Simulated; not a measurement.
# K3Cd: a listed cell, distorted in several ways

Method: DFT PBEsol, scalar-relativistic, plane waves, PAW.

## (1) The system as given

Symmetry: Fm-3m, No. 225, cubic system. The conventional cell has a = 9.221 Å, b = 9.221 Å, c = 9.221 Å, α = 90.00°, β = 90.00°, γ = 90.00°. K (site symmetry -43m) is surrounded by 4 K at 3.99 Å and 4 Cd at 3.99 Å. K (site symmetry m-3m) has 8 K at 3.99 Å as nearest neighbours. Around Cd (site symmetry m-3m) lie 8 K at 3.99 Å.

Coordinates:

```
K Cd
1.0
     0.00000    4.61034    4.61034
     4.61034    0.00000    4.61034
     4.61034    4.61034    0.00000
K Cd
3 1
Cartesian
  2.3052 2.3052 2.3052
  6.9155 6.9155 6.9155
  4.6103 4.6103 4.6103
  9.2207 4.6103 4.6103
```

The structure comes from the Materials Project (structure only).

## (2) One element swapped: K → Na, probe on a coarse mesh

The change: Na takes all sites of K, and lengths are scaled by 0.912 as a first guess of the size; strain xx, yy, zz, yz, xz, xy = -3.9, -3.9, -3.9, +0.0, +0.0, +0.0 %.

Input file input.yaml:

```yaml
crystal:
  lattice:
    - [0.0, 4.0372840477, 4.0372840477]
    - [4.0372840477, 0.0, 4.0372840477]
    - [4.0372840477, 4.0372840477, 0.0]
  atoms:
    - { symbol: Na, position: [0.25, 0.25, 0.25] }
    - { symbol: Na, position: [0.75, 0.75, 0.75] }
    - { symbol: Na, position: [0.5, 0.5, 0.5] }
    - { symbol: Cd, position: [0.0, 0.0, 0.0] }
basis:
  ecutwfc: 420
kpoints:
  mp_grid: { grid: [4, 4, 4] }
hamiltonian:
  xc: pbesol
scf:
  occupations: { method: gaussian, width: 0.1 }
output:
  forces: true
  stress: true
  eigenvalues: true
```

On the command line:

```console
> dft run input.yaml --threads 1 --pin off --max-ram 1331MiB --backend cpu --events-out ev --progress --plain --runs-dir out
```

What time and memory should one allow on 1 thread of an x86-64 CPU, shared host?

About 3.5 s, with a peak of 0.37 GiB.
